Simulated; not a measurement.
# In2Ge: a trial structure relaxed

Where does In2Ge go from the start given, 2H molybdenite type (P6_3/mmc, No. 194)?

Method: DFT PBE, scalar-relativistic, plane waves, PAW.

1 further run of the same task is left out (it didn't finish).

## 1. The system as given

It takes space group P6_3/mmc (No. 194, hexagonal). The conventional cell has a = 3.330 Å, b = 3.330 Å, c = 12.951 Å, α = 90.00°, β = 90.00°, γ = 120.00°. In (site symmetry 3m) has 3 Ge at 2.49 Å as nearest neighbours. Ge (site symmetry -6m2) is surrounded by 6 In at 2.49 Å.

Structure file:

```cif
data_structure
_symmetry_space_group_name_H-M 'P 1'
_symmetry_Int_Tables_number 1
_cell_length_a 3.3296
_cell_length_b 3.3296
_cell_length_c 12.9507
_cell_angle_alpha 90.000
_cell_angle_beta 90.000
_cell_angle_gamma 120.000
_cell_volume 124.34
loop_
_atom_site_label
_atom_site_type_symbol
_atom_site_fract_x
_atom_site_fract_y
_atom_site_fract_z
_atom_site_occupancy
In1 In 0.33333 0.66667 0.62750 1
In2 In 0.66667 0.33333 0.12750 1
In3 In 0.33333 0.66667 0.87250 1
In4 In 0.66667 0.33333 0.37250 1
Ge1 Ge 0.33333 0.66667 0.25000 1
Ge2 Ge 0.66667 0.33333 0.75000 1
```

This is candidate A: 2H molybdenite type (P6_3/mmc, No. 194).

## 2. A first look at the start (candidate A)

input.yaml reads:

```yaml
crystal:
  lattice:
    - [3.3295714957, 0.0, 0.0]
    - [-1.6647857479, 2.883493499, 0.0]
    - [0.0, 0.0, 12.9506677629]
  atoms:
    - { symbol: In, position: [0.3333333333, 0.6666666667, 0.6275] }
    - { symbol: In, position: [0.6666666667, 0.3333333333, 0.1275] }
    - { symbol: In, position: [0.3333333333, 0.6666666667, 0.8725] }
    - { symbol: In, position: [0.6666666667, 0.3333333333, 0.3725] }
    - { symbol: Ge, position: [0.3333333333, 0.6666666667, 0.25] }
    - { symbol: Ge, position: [0.6666666667, 0.3333333333, 0.75] }
basis:
  ecutwfc: 420
kpoints:
  mp_grid: { grid: [6, 6, 2] }
hamiltonian:
  xc: pbe
scf:
  occupations: { method: gaussian, width: 0.1 }
  lower_state_search: "off"
output:
  forces: true
  stress: true
  eigenvalues: true
```

On the command line:

```console
> dft run input.yaml --threads 1 --pin off --max-ram 2560MiB --backend cpu --events-out ev --progress --plain --runs-dir out
```

Standard output, cut to the lines that bear on the results:

```text
Warning: RAYON_NUM_THREADS=1 ignored (pool sized by the plan → 1); use --threads N
[...]
Pseudopotentials: kind: paw
Pseudopotential: In, paw, valence charge 13, recommended cutoff 420 eV (normal), In.paw
Pseudopotential: Ge, paw, valence charge 14, recommended cutoff 420 eV (normal), Ge.paw
Functional definition: PBE
[...]
Crystal: 6 atoms, lattice volume = 124.337 Å³
Basis set: ecut = 420 eV, 2491 PW (Γ), exchange–correlation on 48×48×180 points (8 copies of the dense FFT grid, shifted against one another)
Bands: 48, of which v1, the nominal top of the filled ones, is band 40 counted from 1 (39 counted from 0)
Symmetry: 24 space group operations
Space group: P63/mmc (ITA 194), of the structure as read, at distance tolerance 5.0e-5 Å
[...]
SCF converged after 8 iterations
Free energy (F): -30974.748957 eV
[...]
E sigma→0 (E₀):  -30974.737775 eV
Entropy (-TS):   -0.022364 eV (-3.727 meV/atom)
Fermi energy:    12.192911 eV
[...]
--- Forces (eV/Å), atoms counted from 1 ---
  atom   1  In    -0.00000000    -0.00000000    -4.87058584
  atom   2  In    -0.00000000     0.00000000    -4.87058584
  atom   3  In     0.00000000    -0.00000000     4.87058584
  atom   4  In     0.00000000     0.00000000     4.87058584
  atom   5  Ge     0.00000000    -0.00000000    -0.00000000
  atom   6  Ge    -0.00000000     0.00000000     0.00000000
[...]
--- Stress (GPa, compression-positive) ---
       33.667061       0.000000       0.000000
        0.000000      33.667061       0.000000
        0.000000       0.000000      35.123817
  P = ⅓ Tr σ = 34.1526 GPa (341.526 kbar)
--- Band table (eV; the first three rows and the last of 14) ---
[...]
```

It took 5.2 s on 1 thread of Arm Neoverse V1, shared host; peak memory 0.4 GiB.

From the probe: pressure 34.2 GPa, largest force 4.87 eV/Å, gap on this mesh none (metal). Stress or forces are large, so a loose relaxation on a coarse mesh comes first.

## 3. Rough relaxation on the coarse mesh (candidate A)

Edit input.yaml of step 2 so:

```diff
@@ -25 +25,6 @@
   eigenvalues: true
+relax:
+  adjacent_minimum: "off"
+  f_tol: 0.04
+  max_steps: 70
+  cell: { stress_tol: 0.4 }
```

On the command line:

```console
> dft run input.yaml --threads 1 --pin off --max-ram 2560MiB --backend cpu --events-out ev --progress --plain --runs-dir out
```

Standard output:

```text
Warning: RAYON_NUM_THREADS=1 ignored (pool sized by the plan → 1); use --threads N
Engine: dft, aarch64-unknown-linux-gnu
[... 4 set-up lines as earlier in the session ...]
  parameter kappa = 0.804
  parameter beta = 0.06672455060314922
  exchange = pbe_x(kappa = kappa, mu = beta*pi^2/3)
  correlation = pbe_c(beta = beta)
Crystal: 6 atoms, lattice volume = 124.337 Å³
Basis set: ecut = 420 eV, 2491 PW (Γ), exchange–correlation on 48×48×180 points (8 copies of the dense FFT grid, shifted against one another)
Bands: 48, of which v1, the nominal top of the filled ones, is band 40 counted from 1 (39 counted from 0)
[... 2 set-up lines as earlier in the session ...]
k-points: 14 of 72
Non-local potential: In, projectors of the file, l = 0: 2, l = 1: 2, l = 2: 2, l = 3: 2
Non-local potential: Ge, projectors of the file, l = 0: 2, l = 1: 2, l = 2: 3, l = 3: 1
PAW form: soft (Blöchl's): semilocal exchange-correlation on the pseudo side does not see the compensation charge
PAW one-centre angular grid: In, 590 points (default); XC on 64 Gauss nodes
PAW one-centre angular grid: Ge, 590 points (default); XC on 64 Gauss nodes
Initial density: superposition of atomic densities (neutral atoms: chi_scale 0, normalization atom), corrected by the library's trained network
Initial wavefunctions: pseudopotential atomic-orbital guess
Functional: x = pbe(κ = 0.804, μ = 0.2195149727645171), c = pbe(β = 0.06672455060314922)
SCF iter   1: F=—  HF=-30974.756029 eV  |F-HF|=—  |Δ(HF+E_count)|=         —  Δρ=3.30e-3  dr2=2.57e-2  ethr=1.77e-3  ⟨swp⟩=7.3  Hψ=2884  notcnv=0  defer=2
preconditioner: auto → Kerker (q_TF=auto, 2.535 Å⁻¹)  [metal: Δε(μ)=0.023 eV  Ē_g=18.238 eV  σ=0.100 eV  W_gap=0.13  n_scr=40 (ndim 8)  ℏωp=29.8 eV  f_vac=0.000  D(μ)=4.46/eV (n_scr^D=40)]
SCF iter   2: F=—  HF=-30974.751424 eV  |F-HF|=—  |Δ(HF+E_count)|=   4.60e-3  Δρ=2.09e-3  dr2=1.17e-2  ethr=3.22e-5  ⟨swp⟩=1.9  Hψ=943  notcnv=0  defer=2
SCF iter   3: F=—  HF=-30974.750971 eV  |F-HF|=—  |Δ(HF+E_count)|=   4.53e-4  Δρ=1.19e-3  dr2=1.22e-3  ethr=1.47e-5  ⟨swp⟩=2.0  Hψ=1187  notcnv=0  defer=2
SCF iter   4: F=—  HF=-30974.749115 eV  |F-HF|=—  |Δ(HF+E_count)|=   1.86e-3  Δρ=4.10e-4  dr2=2.99e-4  ethr=1.53e-6  ⟨swp⟩=2.0  Hψ=1142  notcnv=0  defer=2
SCF iter   5: F=—  HF=-30974.749007 eV  |F-HF|=—  |Δ(HF+E_count)|=   1.08e-4  Δρ=1.87e-4  dr2=5.55e-5  ethr=3.73e-7  ⟨swp⟩=2.0  Hψ=1184  notcnv=0  defer=2
SCF iter   6: F=—  HF=-30974.748958 eV  |F-HF|=—  |Δ(HF+E_count)|=   4.88e-5  Δρ=4.67e-5  dr2=7.08e-6  ethr=6.94e-8  ⟨swp⟩=2.0  Hψ=1175  notcnv=0  defer=2
SCF iter   7: F=—  HF=-30974.748957 eV  |F-HF|=—  |Δ(HF+E_count)|=   5.56e-7  Δρ=1.42e-5  dr2=2.99e-7  ethr=8.85e-9  ⟨swp⟩=3.0  Hψ=1070  notcnv=0  defer=2
SCF iter   8: F=-30974.748957 eV  HF=-30974.748957 eV  |F-HF|=1.34e-8  |Δ(HF+E_count)|=   8.05e-9  Δρ=4.59e-6  dr2=3.97e-8  ethr=1.25e-10  ⟨swp⟩=9.3  Hψ=2694  notcnv=0
SCF 1 converged in 8 iterations: F = -30974.748957 eV  dr2 = 3.97e-8
relax step   1: F+E_penalty+E_count = -30974.74895715 eV  Δ(F+E_penalty+E_count) = +0.000e0 eV  max|allowed force component| = 4.871e0 eV/Å  Δτ_max = 0.0000 Å  P = +34.153 GPa  Ω = 124.337 Å³  (8 SCF iters, dr2 threshold 1.00e-7 eV, accepted)
Crystal: 6 atoms, lattice volume = 141.053 Å³
Basis set: ecut = 420 eV, 2751 PW (Γ), exchange–correlation on 48×48×180 points (8 copies of the dense FFT grid, shifted against one another)
Initial density: handed on by an earlier stage of this run
Initial wavefunctions: those handed on with the density
iter 1 solved again at ethr=1.12e-3 eV; its pass at ethr=3.10e-3 eV (dr2=8.96e-1 eV) is discarded
SCF iter   1: F=—  HF=-30979.354306 eV  |F-HF|=—  |Δ(HF+E_count)|=         —  Δρ=1.47e-2  dr2=8.98e-1  ethr=1.12e-3  ⟨swp⟩=1.0  Hψ=3792  notcnv=0
preconditioner: auto → Resta (q_TF=auto, 2.482 Å⁻¹)  ε∞=3.5  [insulator: Δε(μ)=0.107 eV  Ē_g=17.528 eV  σ=0.100 eV  W_gap=0.51  n_scr=40 (ndim 8)  ℏωp=28.0 eV  f_vac=0.000  D(μ)=3.47/eV (n_scr^D=14)  ε∞_Penn≈3.5]
SCF iter   2: F=—  HF=-30979.194370 eV  |F-HF|=—  |Δ(HF+E_count)|=   1.60e-1  Δρ=5.71e-3  dr2=4.29e-2  ethr=1.12e-3  ⟨swp⟩=2.7  Hψ=881  notcnv=0
preconditioner: auto → Kerker (q_TF=auto, 2.482 Å⁻¹)  [metal: Δε(μ)=0.045 eV  Ē_g=17.521 eV  σ=0.100 eV  W_gap=0.24  n_scr=40 (ndim 8)  ℏωp=28.0 eV  f_vac=0.000  D(μ)=5.12/eV (n_scr^D=52)]
SCF iter   3: F=—  HF=-30979.192074 eV  |F-HF|=—  |Δ(HF+E_count)|=   2.30e-3  Δρ=2.91e-3  dr2=1.10e-2  ethr=5.36e-5  ⟨swp⟩=2.2  Hψ=1305  notcnv=0  defer=2
SCF iter   4: F=—  HF=-30979.192217 eV  |F-HF|=—  |Δ(HF+E_count)|=   1.42e-4  Δρ=8.67e-4  dr2=1.05e-3  ethr=1.37e-5  ⟨swp⟩=2.0  Hψ=1195  notcnv=0  defer=2
SCF iter   5: F=—  HF=-30979.191401 eV  |F-HF|=—  |Δ(HF+E_count)|=   8.16e-4  Δρ=2.77e-4  dr2=1.34e-4  ethr=1.31e-6  ⟨swp⟩=2.0  Hψ=1192  notcnv=0  defer=2
SCF iter   6: F=—  HF=-30979.191326 eV  |F-HF|=—  |Δ(HF+E_count)|=   7.43e-5  Δρ=8.64e-5  dr2=3.62e-5  ethr=1.68e-7  ⟨swp⟩=2.0  Hψ=768  notcnv=0  defer=2
SCF iter   7: F=—  HF=-30979.191321 eV  |F-HF|=—  |Δ(HF+E_count)|=   5.27e-6  Δρ=2.57e-5  dr2=3.81e-6  ethr=4.53e-8  ⟨swp⟩=2.3  Hψ=846  notcnv=0  defer=2
SCF iter   8: F=-30979.191321 eV  HF=-30979.191321 eV  |F-HF|=6.99e-8  |Δ(HF+E_count)|=   3.97e-9  Δρ=9.26e-6  dr2=2.24e-7  ethr=7.50e-10  ⟨swp⟩=9.3  Hψ=2817  notcnv=0
SCF 2 converged in 8 iterations: F = -30979.191321 eV  dr2 = 2.24e-7
relax step   2: F+E_penalty+E_count = -30979.19132100 eV  Δ(F+E_penalty+E_count) = -4.442e0 eV  max|allowed force component| = 1.789e0 eV/Å  Δτ_max = 0.1864 Å  P = +9.251 GPa  Ω = 141.053 Å³  energy of the carried Pulay correction = -6.928e-3 eV  (8 SCF iters, dr2 threshold 6.00e-7 eV, accepted)
Crystal: 6 atoms, lattice volume = 139.594 Å³
iter 1 solved again at ethr=5.92e-4 eV; its pass at ethr=3.10e-3 eV (dr2=4.74e-1 eV) is discarded
SCF iter   1: F=—  HF=-30980.160021 eV  |F-HF|=—  |Δ(HF+E_count)|=         —  Δρ=1.03e-2  dr2=4.76e-1  ethr=5.92e-4  ⟨swp⟩=1.0  Hψ=3348  notcnv=0
preconditioner: auto → Kerker (q_TF=auto, 2.487 Å⁻¹)  [metal: Δε(μ)=0.027 eV  Ē_g=17.357 eV  σ=0.100 eV  W_gap=0.15  n_scr=40 (ndim 8)  ℏωp=28.1 eV  f_vac=0.000  D(μ)=4.08/eV (n_scr^D=38)]
SCF iter   2: F=—  HF=-30980.111309 eV  |F-HF|=—  |Δ(HF+E_count)|=   4.87e-2  Δρ=5.63e-3  dr2=1.93e-1  ethr=5.92e-4  ⟨swp⟩=1.8  Hψ=711  notcnv=0
SCF iter   3: F=—  HF=-30980.081640 eV  |F-HF|=—  |Δ(HF+E_count)|=   2.97e-2  Δρ=1.42e-3  dr2=8.46e-3  ethr=2.42e-4  ⟨swp⟩=2.1  Hψ=846  notcnv=0
SCF iter   4: F=—  HF=-30980.080311 eV  |F-HF|=—  |Δ(HF+E_count)|=   1.33e-3  Δρ=6.31e-4  dr2=6.47e-4  ethr=1.06e-5  ⟨swp⟩=2.0  Hψ=1255  notcnv=0
SCF iter   5: F=—  HF=-30980.079921 eV  |F-HF|=—  |Δ(HF+E_count)|=   3.90e-4  Δρ=3.10e-4  dr2=1.96e-4  ethr=8.08e-7  ⟨swp⟩=2.0  Hψ=1170  notcnv=0
SCF iter   6: F=—  HF=-30980.079900 eV  |F-HF|=—  |Δ(HF+E_count)|=   2.10e-5  Δρ=7.21e-5  dr2=1.36e-5  ethr=2.45e-7  ⟨swp⟩=2.0  Hψ=787  notcnv=0
SCF iter   7: F=—  HF=-30980.079900 eV  |F-HF|=—  |Δ(HF+E_count)|=   3.53e-7  Δρ=1.85e-5  dr2=5.49e-7  ethr=7.50e-10  ⟨swp⟩=5.6  Hψ=3072  notcnv=0
SCF iter   8: F=-30980.079900 eV  HF=-30980.079900 eV  |F-HF|=1.21e-8  |Δ(HF+E_count)|=   1.87e-7  Δρ=5.28e-6  dr2=5.25e-8  ethr=6.86e-10  ⟨swp⟩=4.6  Hψ=2186  notcnv=0
SCF 3 converged in 8 iterations: F = -30980.079900 eV  dr2 = 5.25e-8
relax step   3: F+E_penalty+E_count = -30980.07989967 eV  Δ(F+E_penalty+E_count) = -8.886e-1 eV  max|allowed force component| = 6.802e-1 eV/Å  Δτ_max = 0.1944 Å  P = +5.811 GPa  Ω = 139.594 Å³  energy of the carried Pulay correction = -6.358e-3 eV  (8 SCF iters, dr2 threshold 6.00e-7 eV, accepted)
[... 13 lines left out ...]
relax step   4: F+E_penalty+E_count = -30980.39090818 eV  Δ(F+E_penalty+E_count) = -3.110e-1 eV  max|allowed force component| = 1.243e-1 eV/Å  Δτ_max = 0.0396 Å  P = -0.606 GPa  Ω = 156.137 Å³  energy of the carried Pulay correction = -1.248e-2 eV  (7 SCF iters, dr2 threshold 6.00e-7 eV, accepted)
[... 11 lines left out ...]
relax step   5: F+E_penalty+E_count = -30980.44330170 eV  Δ(F+E_penalty+E_count) = -5.239e-2 eV  max|allowed force component| = 9.856e-3 eV/Å  Δτ_max = 0.0220 Å  P = -0.280 GPa  Ω = 153.131 Å³  energy of the carried Pulay correction = -1.142e-2 eV  (6 SCF iters, dr2 threshold 6.00e-7 eV, accepted)
[... 12 lines left out ...]
relax step   6: F+E_penalty+E_count = -30980.44590620 eV  Δ(F+E_penalty+E_count) = -2.604e-3 eV  max|allowed force component| = 3.232e-3 eV/Å  Δτ_max = 0.0026 Å  P = -0.063 GPa  Ω = 152.148 Å³  energy of the carried Pulay correction = -1.107e-2 eV  (6 SCF iters, dr2 threshold 4.48e-7 eV, accepted)
Basis set: ecut = 420 eV, 2969 PW (Γ), exchange–correlation on 48×48×192 points (8 copies of the dense FFT grid, shifted against one another)
Initial wavefunctions: pseudopotential atomic-orbital guess (no wavefunctions were taken with the density)
iter 1 solved again at ethr=7.32e-7 eV; its pass at ethr=3.10e-3 eV (dr2=5.86e-4 eV) is discarded
SCF iter   1: F=—  HF=-30980.412333 eV  |F-HF|=—  |Δ(HF+E_count)|=         —  Δρ=2.36e-3  dr2=2.20e-4  ethr=7.32e-7  ⟨swp⟩=2.4  Hψ=3925  notcnv=0
preconditioner: auto → Resta (q_TF=auto, 2.451 Å⁻¹)  ε∞=3.5  [insulator: Δε(μ)=0.179 eV  Ē_g=17.084 eV  σ=0.100 eV  W_gap=0.52  n_scr=40 (ndim 8)  ℏωp=26.9 eV  f_vac=0.000  D(μ)=3.11/eV (n_scr^D=8)  ε∞_Penn≈3.5]
SCF iter   2: F=—  HF=-30980.446214 eV  |F-HF|=—  |Δ(HF+E_count)|=   3.39e-2  Δρ=1.20e-3  dr2=5.62e-5  ethr=2.74e-7  ⟨swp⟩=2.0  Hψ=1232  notcnv=0
SCF iter   3: F=—  HF=-30980.456970 eV  |F-HF|=—  |Δ(HF+E_count)|=   1.08e-2  Δρ=2.21e-4  dr2=2.39e-6  ethr=7.02e-8  ⟨swp⟩=2.0  Hψ=1232  notcnv=0
SCF iter   4: F=—  HF=-30980.457345 eV  |F-HF|=—  |Δ(HF+E_count)|=   3.75e-4  Δρ=1.04e-5  dr2=2.22e-7  ethr=2.99e-9  ⟨swp⟩=2.0  Hψ=1226  notcnv=0
SCF iter   5: F=—  HF=-30980.457345 eV  |F-HF|=—  |Δ(HF+E_count)|=   1.57e-8  Δρ=3.85e-6  dr2=4.16e-8  ethr=2.77e-10  ⟨swp⟩=2.0  Hψ=1232  notcnv=0
SCF iter   6: F=—  HF=-30980.457345 eV  |F-HF|=—  |Δ(HF+E_count)|=   8.41e-9  Δρ=1.57e-6  dr2=6.46e-9  ethr=5.20e-11  ⟨swp⟩=2.7  Hψ=1243  notcnv=0
SCF iter   7: F=-30980.457345 eV  HF=-30980.457345 eV  |F-HF|=1.09e-10  |Δ(HF+E_count)|=  8.48e-10  Δρ=3.32e-7  dr2=1.95e-10  ethr=4.80e-12  ⟨swp⟩=4.4  Hψ=2072  notcnv=0
SCF 7 converged in 7 iterations: F = -30980.457345 eV  dr2 = 1.95e-10
relax step   7: F+E_penalty+E_count = -30980.45734497 eV  Δ(F+E_penalty+E_count) = -1.144e-2 eV  max|allowed force component| = 3.942e-3 eV/Å  Δτ_max = 0.0000 Å  P = +0.026 GPa  Ω = 152.148 Å³  stress off target by 2.75e-1 GPa  SCF on the basis re-selected at this cell (its energy is not comparable with the rows above)  (7 SCF iters)
basis re-selected at this cell: Δ(F+E_penalty+E_count) = -1.144e-2 eV, ΔP = +0.088 GPa vs the last step (what re-selecting the basis moved, of the pressure what is left beyond the Pulay correction that the steps carried, after the strain that the cell walked since its last selection, with what the two solves' SCF thresholds leave and, on support functions, any second-order correction that the steps lacked; it is no measure of the basis error at this ecutwfc). The dense FFT grid was sized anew with the basis: this SCF ran on 24×24×96 points, the steps before it on 24×24×90, so part of this shift can come from that change (see relax.cell in the input reference). This SCF's stress stands 2.75e-1 GPa from its target on what of the cell is left free (relax.cell.stress_tol is 4.00e-1 GPa) and its largest allowed force component is 3.94e-3 eV/Å (relax.f_tol is 4.00e-2 eV/Å): within both
SCF converged after 7 iterations
Free energy (F): -30980.457345 eV
Harris-Foulkes:  -30980.457345 eV  (|F-HF|=1.09e-10)
Internal energy: -30980.441786 eV  (E = F + TS)
E sigma→0 (E₀):  -30980.449565 eV
Entropy (-TS):   -0.015559 eV (-2.593 meV/atom)
Fermi energy:    9.457196 eV
--- Per-component energies (eV) ---
  E_band       = -395.791990
  E_kinetic    = 1182.586988
  E_local      = -9143.448446  (includes V_loc(G=0)·N_el)
  E_nonlocal   = 2293.846198
  E_hartree    = 3802.307169
  E_xc         = -1013.451804
  E_vxc        = -526.531311  (∫ρ·V_xc dr)
  E_paw        = -20640.243507  (= ΣΔE_a)
  E_vpaw       = -1806.860402  (= ΣTr[D̂ρ^β])
  E_aug_tail   = 0.000734  (compensation charges beyond the density's cutoff)
  E_ewald      = -7462.039117
  E_smearing   = -0.015559  (= −TS)
  E_closure    = 0.000000  (closes the sum)
  Σ components = -30980.457345   (vs F -30980.457345, Δ=0.00e0)
--- Forces (eV/Å), atoms counted from 1 ---
  atom   1  In     0.00000000    -0.00000000    -0.00394230
  atom   2  In    -0.00000000     0.00000000    -0.00394230
  atom   3  In     0.00000000    -0.00000000     0.00394230
  atom   4  In    -0.00000000    -0.00000000     0.00394230
  atom   5  Ge     0.00000000     0.00000000     0.00000000
  atom   6  Ge    -0.00000000     0.00000000    -0.00000000
  max |Σ_I F_I| component: 7.40e-17 eV/Å
--- Stress (GPa, compression-positive) ---
       -0.098845       0.000000       0.000000
        0.000000      -0.098845       0.000000
        0.000000       0.000000       0.275080
  P = ⅓ Tr σ = 0.0258 GPa (0.258 kbar)
--- Band table (eV; the first three rows and the last of 14) ---
  k-point 0: bands = ["-15.1503", "-15.1503", "-15.1503", "-15.1503", "-15.1208", "-15.1208", "-15.1208", "-15.1208", "-15.1198", "-15.1198", "-5.0623", "-5.0431", "-5.0292", "-5.0292", "-5.0264", "-5.0264", "-5.0207", "-5.0207", "-5.0198", "-5.0198", "-5.0192", "-4.9952", "-4.9230", "-4.9230", "-4.9178", "-4.9178", "-4.8240", "-4.8240", "-4.8206", "-4.8206", "-1.1648", "-0.9724", "0.9527", "2.5854", "2.7150", "6.2852", "6.6358", "11.4200", "11.9717", "13.2528", "13.2528", "13.3007", "13.3007", "16.7171", "16.8630", "16.8630", "16.8785", "16.8785"]
  k-point 1: bands = ["-15.1503", "-15.1503", "-15.1503", "-15.1503", "-15.1208", "-15.1208", "-15.1208", "-15.1208", "-15.1198", "-15.1198", "-5.0551", "-5.0551", "-5.0278", "-5.0278", "-5.0278", "-5.0278", "-5.0202", "-5.0202", "-5.0202", "-5.0202", "-5.0048", "-5.0048", "-4.9204", "-4.9204", "-4.9204", "-4.9204", "-4.8222", "-4.8222", "-4.8222", "-4.8222", "-1.0785", "-1.0785", "1.4398", "1.4398", "4.3485", "4.3485", "8.9253", "8.9253", "13.2764", "13.2764", "13.2764", "13.2764", "14.6179", "14.6179", "16.8663", "16.8663", "16.8663", "16.8663"]
  k-point 2: bands = ["-15.1509", "-15.1509", "-15.1454", "-15.1454", "-15.1233", "-15.1233", "-15.1214", "-15.1214", "-15.1171", "-15.1171", "-5.0789", "-5.0682", "-5.0446", "-5.0378", "-5.0077", "-4.9908", "-4.9889", "-4.9875", "-4.9847", "-4.9807", "-4.9778", "-4.9703", "-4.9485", "-4.9400", "-4.9226", "-4.9172", "-4.8603", "-4.8452", "-4.8218", "-4.8178", "-0.7225", "-0.5291", "1.4338", "3.0498", "3.1885", "6.5715", "7.1510", "10.3285", "10.6831", "11.5276", "12.3980", "12.5159", "12.8598", "13.5899", "14.1753", "14.6351", "15.4092", "15.5635"]
  k-point 13: bands = ["-15.1409", "-15.1409", "-15.1397", "-15.1397", "-15.1280", "-15.1280", "-15.1276", "-15.1276", "-15.1081", "-15.1081", "-5.0749", "-5.0749", "-5.0405", "-5.0405", "-5.0308", "-5.0308", "-4.9679", "-4.9679", "-4.9586", "-4.9586", "-4.9421", "-4.9421", "-4.9024", "-4.9024", "-4.8675", "-4.8675", "-4.8294", "-4.8294", "-4.8177", "-4.8177", "2.3949", "2.3949", "5.1150", "5.1150", "6.4456", "6.4456", "6.8653", "6.8653", "7.2336", "7.2336", "8.9444", "8.9444", "9.4636", "9.4636", "10.1285", "10.1285", "11.7403", "11.7403"]
--- Relaxed structure (6 steps of the walk, 6 accepted, 1 SCFs on fresh bases) ---
  F+E_penalty+E_count = -30980.45734497 eV   max|allowed force component| = 3.942e-3 eV/Å   (the final SCF, on the basis selected at the relaxed cell)
  cell:  # Å, volume = 152.1480 Å³
    - [3.505166778966488, 3.0389721232871264e-11, 9.66546396119719e-18]
    - [-1.7525833895095624, 3.035563475071058, -4.832731980671171e-18]
    - [3.759469129803879e-17, -1.5772633621839033e-32, 14.29941136991377]
  atoms:
    - { symbol: In, position: [0.3333333333333333, 0.6666666666666666, 0.5931376320765308] }
    - { symbol: In, position: [0.6666666666666666, 0.3333333333333333, 0.09313763207653104] }
    - { symbol: In, position: [0.33333333333333337, 0.6666666666666666, 0.906862367923469] }
    - { symbol: In, position: [0.6666666666666666, 0.3333333333333333, 0.40686236792346886] }
    - { symbol: Ge, position: [0.3333333333333333, 0.6666666666666666, 0.24999999999999994] }
    - { symbol: Ge, position: [0.6666666666666666, 0.3333333333333333, 0.7499999999999999] }
```

Run time: 43 s. Hardware: 1 thread of Arm Neoverse V1, shared host; peak memory 0.43 GiB.

Step by step:

| step | E - E(step 1) (eV/cell) | largest force component (eV/Å) | pressure (GPa) | volume (Å³) |
| --- | --- | --- | --- | --- |
| 1 | 0.0000 | 4.8706 | 34.15 | 124.34 |
| 2 | -4.4424 | 1.7885 | 9.25 | 141.05 |
| 3 | -5.3309 | 0.6802 | 5.81 | 139.59 |
| 4 | -5.6420 | 0.1243 | -0.61 | 156.14 |
| 5 | -5.6943 | 0.0099 | -0.28 | 153.13 |
| 6 | -5.6969 | 0.0032 | -0.06 | 152.15 |
| 7 | -5.7084 | 0.0039 | 0.03 | 152.15 |

Step 1 is the start. Step 7 repeats the geometry before it on a plane-wave basis chosen anew for that cell, so its energy need not be comparable with the rows above.

|  | before | after | change |
| --- | --- | --- | --- |
| a (Å) | 3.330 | 3.505 | +5.3 % |
| b (Å) | 3.330 | 3.505 | +5.3 % |
| c (Å) | 12.951 | 14.299 | +10.4 % |
| volume (Å³/atom) | 20.72 | 25.36 | +22.4 % |
| shortest distance (Å) | 2.492 | 3.021 | +21.2 % |
| space group (0.01 Å) | P6_3/mmc | P6_3/mmc | same |

The run keeps the 24 symmetry operations of the start, so it could not have lowered the symmetry.

(Part 1 of 2 ends here.)
